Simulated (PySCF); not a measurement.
# CH3BCl2OSi: core binding energies at several levels of theory, part 3 of 4

PySCF 2.14.0. Atoms count from 0.

## (7) Core-electron binding energies: HF, X2C

The job: settings as JSON, then the geometry in Å.

```
{"job": {"kind": "xps", "xc": "HF"}, "charge": 0, "multiplicity": 1}
O     -0.367373     1.357924    -0.962480
C     -0.566179     0.506745    -0.132537
Si     0.897139    -0.392486     0.775070
B      2.557662     0.419769    -0.037041
Cl     3.210585     1.906546     0.602366
Cl     3.312759    -0.306819    -1.431758
H     -1.621347     0.214978     0.132629
H      0.755431    -0.131042     2.241621
H      0.754042    -1.862432     0.534265
```

With the program's defaults for keys left out, this is: delta-SCF UKS HF, pcX-2 on the ionised atom, pcseg-1 elsewhere, spin-free X2C.

The log of the run:

```text
ground state, core basis on atom 0 (O), 142 functions
  cycle   1  E = -1350.01668938  |g| = 8.08e-01
  cycle   2  E = -1350.12008655  |g| = 6.61e-01
  cycle   3  E = -1350.20235474  |g| = 7.94e-02
  cycle   4  E = -1350.20526921  |g| = 3.75e-02
  cycle   5  E = -1350.20586795  |g| = 9.51e-03
  cycle   6  E = -1350.20594100  |g| = 4.90e-03
  cycle   7  E = -1350.20595440  |g| = 1.61e-03
  cycle   8  E = -1350.20595599  |g| = 4.16e-04
  E(ground) = -1350.20595599 Eh
hole in O 1s of atom 0
  cycle   1  E = -1329.60798543  |g| = 2.19e+00
  cycle   2  E = -1330.11462271  |g| = 1.22e+00
  cycle   3  E = -1330.43629488  |g| = 1.17e-01
  cycle   4  E = -1330.44174814  |g| = 3.16e-02
  cycle   5  E = -1330.44251710  |g| = 1.54e-02
  cycle   6  E = -1330.44286599  |g| = 5.16e-03
  cycle   7  E = -1330.44291340  |g| = 2.44e-03
  cycle   8  E = -1330.44292586  |g| = 1.02e-03
  cycle   9  E = -1330.44292802  |g| = 3.61e-04
  E(ion) = -1330.44292802 Eh   <S^2> = 0.7755   hole on atom = 1.000   binding energy = 537.779 eV
ground state, core basis on atom 1 (C), 142 functions
  cycle   1  E = -1350.18253041  |g| = 4.53e-02
  cycle   2  E = -1350.18271610  |g| = 3.03e-02
  cycle   3  E = -1350.18287647  |g| = 4.43e-03
  cycle   4  E = -1350.18288140  |g| = 5.55e-04
  cycle   5  E = -1350.18288165  |g| = 1.91e-04
  E(ground) = -1350.18288165 Eh
hole in C 1s of atom 1
  cycle   1  E = -1338.83979251  |g| = 1.48e+00
  cycle   2  E = -1339.11048768  |g| = 9.28e-01
  cycle   3  E = -1339.36752832  |g| = 2.37e-01
  cycle   4  E = -1339.38826235  |g| = 6.96e-02
  cycle   5  E = -1339.39121612  |g| = 2.98e-02
  cycle   6  E = -1339.39367690  |g| = 2.89e-02
  cycle   7  E = -1339.39399163  |g| = 2.91e-02
  cycle   8  E = -1339.38630595  |g| = 1.86e-02
  cycle   9  E = -1339.38425508  |g| = 1.11e-02
  cycle  10  E = -1339.38352152  |g| = 6.08e-03
[... 30 cycles left out ...]
  cycle  41  E = -1339.38274021  |g| = 5.56e-03
  cycle  42  E = -1339.38268799  |g| = 5.74e-03
  cycle  43  E = -1339.38275318  |g| = 5.51e-03
  cycle  44  E = -1339.38285694  |g| = 5.20e-03
  cycle  45  E = -1339.38256287  |g| = 6.23e-03
  cycle  46  E = -1339.38319334  |g| = 4.73e-03
  cycle  47  E = -1339.38330593  |g| = 4.78e-03
  cycle  48  E = -1339.38324352  |g| = 4.74e-03
  cycle  49  E = -1339.38263725  |g| = 5.88e-03
  cycle  50  E = -1339.38294572  |g| = 4.95e-03
hole again with damping 0.5
  cycle   1  E = -1338.83979251  |g| = 1.48e+00
  cycle   2  E = -1339.11048768  |g| = 9.28e-01
  cycle   3  E = -1339.38278582  |g| = 1.15e-01
  cycle   4  E = -1339.38783282  |g| = 5.46e-02
  cycle   5  E = -1339.38946326  |g| = 3.82e-02
  cycle   6  E = -1339.39161760  |g| = 2.94e-02
  cycle   7  E = -1339.39375720  |g| = 2.92e-02
  cycle   8  E = -1339.39498691  |g| = 2.98e-02
  cycle   9  E = -1339.38812098  |g| = 2.27e-02
  cycle  10  E = -1339.38407183  |g| = 1.51e-02
[... 60 cycles left out ...]
  cycle  71  E = -1339.38335797  |g| = 5.03e-03
  cycle  72  E = -1339.38302267  |g| = 5.08e-03
  cycle  73  E = -1339.38314271  |g| = 5.14e-03
  cycle  74  E = -1339.38272172  |g| = 5.81e-03
  cycle  75  E = -1339.38293778  |g| = 5.10e-03
  cycle  76  E = -1339.38267581  |g| = 6.23e-03
  cycle  77  E = -1339.38293473  |g| = 5.40e-03
  cycle  78  E = -1339.38280478  |g| = 6.57e-03
  cycle  79  E = -1339.38290378  |g| = 5.94e-03
  cycle  80  E = -1339.38392919  |g| = 8.70e-03
hole again, all orbitals by overlap
  cycle   1  E = -1338.83979251  |g| = 1.48e+00
  cycle   2  E = -1339.11048768  |g| = 9.28e-01
  cycle   3  E = -1339.38278582  |g| = 1.15e-01
  cycle   4  E = -1339.38783282  |g| = 5.46e-02
  cycle   5  E = -1339.38946326  |g| = 3.82e-02
  cycle   6  E = -1339.39161760  |g| = 2.94e-02
  cycle   7  E = -1339.39375720  |g| = 2.92e-02
  cycle   8  E = -1339.39498691  |g| = 2.98e-02
  cycle   9  E = -1339.38812098  |g| = 2.27e-02
  cycle  10  E = -1339.38407183  |g| = 1.51e-02
[... 60 cycles left out ...]
  cycle  71  E = -1339.38335797  |g| = 5.03e-03
  cycle  72  E = -1339.38302267  |g| = 5.08e-03
  cycle  73  E = -1339.38314271  |g| = 5.14e-03
  cycle  74  E = -1339.38272172  |g| = 5.81e-03
  cycle  75  E = -1339.38293778  |g| = 5.10e-03
  cycle  76  E = -1339.38267581  |g| = 6.23e-03
  cycle  77  E = -1339.38293473  |g| = 5.40e-03
  cycle  78  E = -1339.38280478  |g| = 6.57e-03
  cycle  79  E = -1339.38290378  |g| = 5.94e-03
  cycle  80  E = -1339.38392919  |g| = 8.70e-03
  E(ion) = -1339.38392919 Eh   <S^2> = 0.9023   hole on atom = 1.000   binding energy = 293.854 eV
ground state, core basis on atom 2 (Si), 153 functions
  cycle   1  E = -1350.24291338  |g| = 7.26e-02
  cycle   2  E = -1350.24309840  |g| = 7.11e-03
  cycle   3  E = -1350.24310921  |g| = 2.12e-03
  cycle   4  E = -1350.24311074  |g| = 7.02e-04
  cycle   5  E = -1350.24311100  |g| = 2.40e-04
  E(ground) = -1350.24311100 Eh
hole in Si 1s of atom 2
  cycle   1  E = -1281.27824665  |g| = 4.32e+00
  cycle   2  E = -1282.22495749  |g| = 1.02e+00
  cycle   3  E = -1282.33158294  |g| = 1.21e-01
  cycle   4  E = -1282.33527722  |g| = 6.29e-02
  cycle   5  E = -1282.33680253  |g| = 9.42e-03
  cycle   6  E = -1282.33686875  |g| = 3.97e-03
  cycle   7  E = -1282.33689273  |g| = 2.20e-03
  cycle   8  E = -1282.33690501  |g| = 1.32e-03
  cycle   9  E = -1282.33691133  |g| = 6.53e-04
  cycle  10  E = -1282.33691303  |g| = 4.23e-04
  E(ion) = -1282.33691303 Eh   <S^2> = 0.7557   hole on atom = 1.000   binding energy = 1847.822 eV
hole in Si 2p of atom 2
  cycle   1  E = -1345.98819475  |g| = 1.21e+00
  cycle   2  E = -1346.27733529  |g| = 4.15e-01
  cycle   3  E = -1346.31156437  |g| = 6.48e-02
  cycle   4  E = -1346.31296217  |g| = 3.49e-02
  cycle   5  E = -1346.31351047  |g| = 7.60e-03
  cycle   6  E = -1346.31358716  |g| = 4.32e-03
  cycle   7  E = -1346.31362431  |g| = 2.17e-03
  cycle   8  E = -1346.31363726  |g| = 1.05e-03
  cycle   9  E = -1346.31364083  |g| = 4.87e-04
  E(ion) = -1346.31364083 Eh   <S^2> = 0.7607   hole on atom = 1.002   binding energy = 106.926 eV
  2p3/2 = 106.732 eV   2p1/2 = 107.326 eV
ground state, core basis on atom 3 (B), 142 functions
  cycle   1  E = -1350.17572103  |g| = 3.28e-02
  cycle   2  E = -1350.17592497  |g| = 8.61e-03
  cycle   3  E = -1350.17594433  |g| = 3.80e-03
  cycle   4  E = -1350.17594869  |g| = 4.76e-04
  E(ground) = -1350.17594869 Eh
hole in B 1s of atom 3
  cycle   1  E = -1342.44428312  |g| = 1.16e+00
  cycle   2  E = -1342.55906622  |g| = 8.07e-01
  cycle   3  E = -1342.84722365  |g| = 1.89e-01
  cycle   4  E = -1342.86667416  |g| = 2.56e-02
  cycle   5  E = -1342.86781967  |g| = 1.40e-02
  cycle   6  E = -1342.86835804  |g| = 7.31e-03
  cycle   7  E = -1342.86853684  |g| = 4.21e-03
  cycle   8  E = -1342.86858597  |g| = 2.61e-03
  cycle   9  E = -1342.86861270  |g| = 1.42e-03
  cycle  10  E = -1342.86862169  |g| = 7.41e-04
  cycle  11  E = -1342.86862474  |g| = 3.48e-04
  E(ion) = -1342.86862474 Eh   <S^2> = 0.8027   hole on atom = 1.000   binding energy = 198.842 eV
ground state, core basis on atom 4 (Cl), 153 functions
  cycle   1  E = -1350.36122557  |g| = 1.16e-01
  cycle   2  E = -1350.36142602  |g| = 1.00e-02
  cycle   3  E = -1350.36143592  |g| = 2.78e-03
  cycle   4  E = -1350.36143742  |g| = 8.26e-04
  cycle   5  E = -1350.36143773  |g| = 3.74e-04
  E(ground) = -1350.36143773 Eh
hole in Cl 1s of atom 4
  cycle   1  E = -1245.13132855  |g| = 5.42e+00
  cycle   2  E = -1246.23137762  |g| = 1.14e+00
  cycle   3  E = -1246.34719600  |g| = 1.05e-01
  cycle   4  E = -1246.34945825  |g| = 1.51e-02
  cycle   5  E = -1246.34955694  |g| = 5.19e-03
  cycle   6  E = -1246.34957186  |g| = 2.32e-03
  cycle   7  E = -1246.34957579  |g| = 7.54e-04
  cycle   8  E = -1246.34957651  |g| = 2.52e-04
  E(ion) = -1246.34957651 Eh   <S^2> = 0.7527   hole on atom = 1.000   binding energy = 2830.307 eV
hole in Cl 2p of atom 4
  cycle   1  E = -1342.31182444  |g| = 1.63e+00
  cycle   2  E = -1342.71430427  |g| = 5.55e-01
  cycle   3  E = -1342.76203496  |g| = 3.02e-02
  cycle   4  E = -1342.76259914  |g| = 1.14e-02
  cycle   5  E = -1342.76270478  |g| = 6.06e-03
  cycle   6  E = -1342.76273960  |g| = 2.85e-03
  cycle   7  E = -1342.76274951  |g| = 1.11e-03
  cycle   8  E = -1342.76275141  |g| = 4.22e-04
  E(ion) = -1342.76275141 Eh   <S^2> = 0.7582   hole on atom = 1.001   binding energy = 206.771 eV
  2p3/2 = 206.216 eV   2p1/2 = 207.822 eV
```

It took 64 s on 1 thread of Arm Neoverse V2, shared host; peak memory 0.57 GiB.

Diagnosis: The run did not converge. Numbers from the part that failed are no properties of the molecule.

## (8) Core holes by ΔSCF: SCAN, X2C

Same as in step 7 but for these lines:

```diff
@@ -1,2 +1,2 @@
-{"job": {"kind": "xps", "xc": "HF"}, "charge": 0, "multiplicity": 1}
+{"job": {"kind": "xps", "basis": "pcX-1"}, "charge": 0, "multiplicity": 1}
 O     -0.367373     1.357924    -0.962480
```

With the program's defaults for keys left out, this is: delta-SCF UKS SCAN, pcX-1 on the ionised atom, pcseg-1 elsewhere, spin-free X2C.

The log of the run:

```text
ground state, core basis on atom 0 (O), 121 functions
  cycle   1  E = -1352.90291934  |g| = 7.69e-01
  cycle   2  E = -1350.46590919  |g| = 2.58e+00
  cycle   3  E = -1352.97328687  |g| = 3.59e-01
  cycle   4  E = -1353.00707452  |g| = 2.05e-01
  cycle   5  E = -1353.01484399  |g| = 8.32e-02
  cycle   6  E = -1353.01671867  |g| = 2.60e-02
  cycle   7  E = -1353.01688371  |g| = 9.93e-03
  cycle   8  E = -1353.01691248  |g| = 2.18e-03
  cycle   9  E = -1353.01691388  |g| = 4.03e-04
  E(ground) = -1353.06101350 Eh
hole in O 1s of atom 0
  cycle   1  E = -1332.39878442  |g| = 2.21e+00
  cycle   2  E = -1330.86180570  |g| = 2.37e+00
  cycle   3  E = -1332.26948759  |g| = 1.08e+00
  cycle   4  E = -1332.20665890  |g| = 9.12e-01
  cycle   5  E = -1333.07549595  |g| = 4.44e-01
  cycle   6  E = -1333.18060525  |g| = 2.26e-01
  cycle   7  E = -1333.21273974  |g| = 1.04e-01
  cycle   8  E = -1333.22091129  |g| = 3.09e-02
  cycle   9  E = -1333.22136125  |g| = 1.60e-02
  cycle  10  E = -1333.22152579  |g| = 4.37e-03
  cycle  11  E = -1333.22153819  |g| = 7.84e-04
  cycle  12  E = -1333.22153865  |g| = 3.13e-04
  E(ion) = -1333.26705804 Eh   <S^2> = 0.7676   hole on atom = 1.000   binding energy = 538.621 eV
ground state, core basis on atom 1 (C), 121 functions
  cycle   1  E = -1353.01452215  |g| = 3.51e-02
  cycle   2  E = -1353.01414762  |g| = 5.14e-02
  cycle   3  E = -1353.01471724  |g| = 1.81e-02
  cycle   4  E = -1353.01477309  |g| = 6.26e-03
  cycle   5  E = -1353.01477948  |g| = 1.08e-03
  cycle   6  E = -1353.01478336  |g| = 2.70e-04
  E(ground) = -1353.06078325 Eh
hole in C 1s of atom 1
  cycle   1  E = -1341.67127238  |g| = 1.49e+00
  cycle   2  E = -1339.26280319  |g| = 2.29e+00
  cycle   3  E = -1339.89194879  |g| = 1.45e+00
  cycle   4  E = -1341.08044939  |g| = 1.14e+00
  cycle   5  E = -1342.17708794  |g| = 3.18e-01
  cycle   6  E = -1342.20918733  |g| = 2.18e-01
  cycle   7  E = -1342.22631515  |g| = 9.21e-02
  cycle   8  E = -1342.23002248  |g| = 5.80e-02
  cycle   9  E = -1342.23229227  |g| = 2.55e-02
  cycle  10  E = -1342.23281356  |g| = 1.73e-02
  cycle  11  E = -1342.23307396  |g| = 7.80e-03
  cycle  12  E = -1342.23315913  |g| = 4.53e-03
  cycle  13  E = -1342.23321358  |g| = 2.64e-03
  cycle  14  E = -1342.23324503  |g| = 3.50e-03
  cycle  15  E = -1342.23325808  |g| = 3.30e-03
  cycle  16  E = -1342.23324892  |g| = 3.18e-03
  cycle  17  E = -1342.23318986  |g| = 2.91e-03
  cycle  18  E = -1342.23319022  |g| = 2.23e-03
  cycle  19  E = -1342.23319201  |g| = 1.46e-03
  cycle  20  E = -1342.23319279  |g| = 1.57e-03
  cycle  21  E = -1342.23319562  |g| = 5.71e-04
  cycle  22  E = -1342.23319451  |g| = 2.57e-04
  E(ion) = -1342.27712243 Eh   <S^2> = 0.8697   hole on atom = 1.000   binding energy = 293.438 eV
ground state, core basis on atom 2 (Si), 133 functions
  cycle   1  E = -1353.11178852  |g| = 1.83e-01
  cycle   2  E = -1353.11035313  |g| = 9.55e-02
  cycle   3  E = -1353.10743152  |g| = 1.53e-01
  cycle   4  E = -1353.11225327  |g| = 2.09e-02
  cycle   5  E = -1353.11236259  |g| = 4.26e-03
  cycle   6  E = -1353.11236911  |g| = 8.20e-04
  cycle   7  E = -1353.11236683  |g| = 3.32e-04
  E(ground) = -1353.11654067 Eh
hole in Si 1s of atom 2
  cycle   1  E = -1284.17337788  |g| = 4.35e+00
  cycle   2  E = -1283.89710895  |g| = 2.30e+00
  cycle   3  E = -1284.23492450  |g| = 1.37e+00
  cycle   4  E = -1285.06711114  |g| = 6.55e-01
  cycle   5  E = -1285.20264815  |g| = 2.77e-01
  cycle   6  E = -1285.23392468  |g| = 1.06e-01
  cycle   7  E = -1285.24005151  |g| = 3.37e-02
  cycle   8  E = -1285.24072811  |g| = 7.25e-03
  cycle   9  E = -1285.24075695  |g| = 2.51e-03
  cycle  10  E = -1285.24076159  |g| = 6.07e-04
  cycle  11  E = -1285.24076279  |g| = 2.04e-04
  E(ion) = -1285.25222411 Eh   <S^2> = 0.7525   hole on atom = 1.000   binding energy = 1846.682 eV
hole in Si 2p of atom 2
  cycle   1  E = -1348.82744295  |g| = 1.23e+00
  cycle   2  E = -1348.36831942  |g| = 1.37e+00
  cycle   3  E = -1348.88601018  |g| = 7.66e-01
  cycle   4  E = -1349.13962562  |g| = 2.04e-01
  cycle   5  E = -1349.15009305  |g| = 1.11e-01
  cycle   6  E = -1349.15659905  |g| = 3.82e-02
  cycle   7  E = -1349.15746105  |g| = 7.98e-03
  cycle   8  E = -1349.15749412  |g| = 3.07e-03
  cycle   9  E = -1349.15749995  |g| = 9.28e-04
  cycle  10  E = -1349.15750318  |g| = 3.83e-04
  E(ion) = -1349.17232575 Eh   <S^2> = 0.7535   hole on atom = 1.002   binding energy = 107.328 eV
  2p3/2 = 107.110 eV   2p1/2 = 107.729 eV
ground state, core basis on atom 3 (B), 121 functions
  cycle   1  E = -1353.01113219  |g| = 3.77e-02
  cycle   2  E = -1353.01087894  |g| = 4.26e-02
  cycle   3  E = -1353.01145581  |g| = 1.29e-02
  cycle   4  E = -1353.01150454  |g| = 3.24e-03
  cycle   5  E = -1353.01150814  |g| = 1.73e-03
  cycle   6  E = -1353.01150825  |g| = 3.52e-04
  E(ground) = -1353.06000172 Eh
hole in B 1s of atom 3
  cycle   1  E = -1345.29523153  |g| = 1.17e+00
  cycle   2  E = -1342.73808258  |g| = 2.32e+00
  cycle   3  E = -1345.50819114  |g| = 6.67e-01
  cycle   4  E = -1344.63052918  |g| = 1.21e+00
  cycle   5  E = -1345.68887438  |g| = 2.58e-01
  cycle   6  E = -1345.57090901  |g| = 4.17e-01
  cycle   7  E = -1345.73545190  |g| = 1.20e-01
  cycle   8  E = -1345.67129805  |g| = 2.86e-01
  cycle   9  E = -1345.68946604  |g| = 2.46e-01
  cycle  10  E = -1345.70095158  |g| = 2.20e-01
  cycle  11  E = -1345.70947641  |g| = 1.97e-01
  cycle  12  E = -1345.71572734  |g| = 1.82e-01
  cycle  13  E = -1345.70930443  |g| = 2.03e-01
  cycle  14  E = -1345.71893837  |g| = 1.76e-01
  cycle  15  E = -1345.71462059  |g| = 1.91e-01
  cycle  16  E = -1345.72375861  |g| = 1.56e-01
  cycle  17  E = -1345.73211902  |g| = 1.23e-01
  cycle  18  E = -1345.74299405  |g| = 3.95e-02
  cycle  19  E = -1345.74394013  |g| = 1.70e-02
  cycle  20  E = -1345.74400359  |g| = 1.09e-02
  cycle  21  E = -1345.74398339  |g| = 1.04e-02
  cycle  22  E = -1345.74406476  |g| = 2.89e-03
  cycle  23  E = -1345.74406842  |g| = 6.70e-04
  cycle  24  E = -1345.74407019  |g| = 2.58e-04
  E(ion) = -1345.78748137 Eh   <S^2> = 1.1746   hole on atom = 1.000   binding energy = 197.895 eV
ground state, core basis on atom 4 (Cl), 133 functions
  cycle   1  E = -1353.19731882  |g| = 3.13e-01
  cycle   2  E = -1353.19743064  |g| = 2.73e-02
  cycle   3  E = -1353.19724955  |g| = 3.26e-02
  cycle   4  E = -1353.19747428  |g| = 1.52e-02
  cycle   5  E = -1353.19751017  |g| = 6.58e-03
  cycle   6  E = -1353.19751984  |g| = 4.18e-04
  E(ground) = -1353.22803497 Eh
hole in Cl 1s of atom 4
  cycle   1  E = -1247.96819093  |g| = 5.47e+00
  cycle   2  E = -1247.53571577  |g| = 2.33e+00
  cycle   3  E = -1244.72821134  |g| = 2.19e+00
  cycle   4  E = -1249.13636154  |g| = 3.80e-01
  cycle   5  E = -1249.10823670  |g| = 4.89e-01
  cycle   6  E = -1249.20380168  |g| = 1.55e-01
  cycle   7  E = -1249.21292253  |g| = 6.28e-02
  cycle   8  E = -1249.21527619  |g| = 1.95e-02
  cycle   9  E = -1249.21551961  |g| = 5.35e-03
  cycle  10  E = -1249.21553369  |g| = 2.99e-03
  cycle  11  E = -1249.21553706  |g| = 9.07e-04
  cycle  12  E = -1249.21553869  |g| = 1.22e-04
  E(ion) = -1249.25411185 Eh   <S^2> = 0.7521   hole on atom = 1.000   binding energy = 2829.275 eV
hole in Cl 2p of atom 4
  cycle   1  E = -1345.10197735  |g| = 1.70e+00
  cycle   2  E = -1344.21402373  |g| = 1.53e+00
  cycle   3  E = -1343.18268527  |g| = 1.52e+00
  cycle   4  E = -1345.47472702  |g| = 3.87e-01
  cycle   5  E = -1345.52200340  |g| = 2.68e-01
  cycle   6  E = -1345.56177076  |g| = 1.03e-01
  cycle   7  E = -1345.56529066  |g| = 4.88e-02
  cycle   8  E = -1345.56655984  |g| = 1.72e-02
  cycle   9  E = -1345.56675252  |g| = 2.57e-03
  cycle  10  E = -1345.56675681  |g| = 7.29e-04
  cycle  11  E = -1345.56675868  |g| = 1.84e-04
  E(ion) = -1345.60677843 Eh   <S^2> = 0.7515   hole on atom = 1.001   binding energy = 207.385 eV
  2p3/2 = 206.785 eV   2p1/2 = 208.428 eV
```

It took 26 s on 1 thread of Arm Neoverse V2, shared host; peak memory 0.5 GiB.

Binding energies by hole, beside the orbital energy of the ground state; the difference holds orbital relaxation and, for a density functional, its self-interaction error:

```tsv
hole	stands for	environment	ΔSCF (eV; 2p as the shell's mean)	−ε (eV)	⟨S²⟩
O1s on O0	O0	carbonyl oxygen	538.62	517.0	0.768
C1s on C1	C1	carbonyl carbon	293.44 (doubtful)	276.3	0.870
Si1s on Si2	Si2	silicon bonded to C, B, 2 H	1846.68	1793.7	0.753
Si2p on Si2	Si2	silicon bonded to C, B, 2 H	107.32	96.7	0.753
B1s on B3	B3	boron bonded to 2 Cl, Si	197.90 (doubtful)	183.0	1.175
Cl1s on Cl4	Cl4, Cl5	chlorine bonded to B	2829.27	2764.5	0.752
Cl2p on Cl4	Cl4, Cl5	chlorine bonded to B	207.33	194.3	0.751
```

Each hole run stands for the others of its class of like atoms.

Doubtful: the ion did not converge, its hole moved, or its ⟨S²⟩ is well above 0.75.

With the spin-orbit splitting: Si2 2p3/2 107.11, 2p1/2 107.73 eV; Cl4 2p3/2 206.79, 2p1/2 208.43 eV. The table gives each 2p level as the mean over the whole 2p shell (two parts 2p3/2, one part 2p1/2), which differs a little from the single hole in the log.

[end of part 3 of 4]
